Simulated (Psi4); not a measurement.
# A workflow on SnH3Cl (SMILES [Cl][SnH3]), part 2 of 2

Psi4 1.11.

## 4. Results

The summary covers parts 1 to 2.

```
                                                                            quantity             value
                               run 1, r2SCAN-3c/def2-mTZVPP: total energy at the end     -676.37309 Eh
                                         run 1, r2SCAN-3c/def2-mTZVPP: dipole moment            2.69 D
                                           run 1, r2SCAN-3c/def2-mTZVPP: HOMO energy          -7.55 eV
                                           run 1, r2SCAN-3c/def2-mTZVPP: LUMO energy          -1.45 eV
                                         run 1, r2SCAN-3c/def2-mTZVPP: HOMO–LUMO gap           6.10 eV
                            run 2, r2SCAN-3c/def2-mTZVPP: lowest harmonic wavenumber          361 cm⁻¹
                           run 2, r2SCAN-3c/def2-mTZVPP: highest harmonic wavenumber         1966 cm⁻¹
                                     run 2, r2SCAN-3c/def2-mTZVPP: zero-point energy       56.0 kJ/mol
run 2, r2SCAN-3c/def2-mTZVPP: ideal-gas entropy at 400 K (symmetry number 3 as used)  70.5 cal/(mol K)
```

The optimisation (run 1, r2SCAN-3c/def2-mTZVPP) took 8 steps and changed the energy by -0.176 eV. All 9 modes (run 2, r2SCAN-3c/def2-mTZVPP) are real, so the shape is a minimum at this level.

Cost: of two timed runs behind this (inputs of 5 atoms), the shorter took 75 s of wall time and the longer 4.8 min, on one thread of Intel Xeon Platinum 8259CL (Skylake/Cascade Lake). Launch command of the longer: `psi4 -n 1 input.dat output.dat`. The hosts were shared with other jobs, which can slow a run.
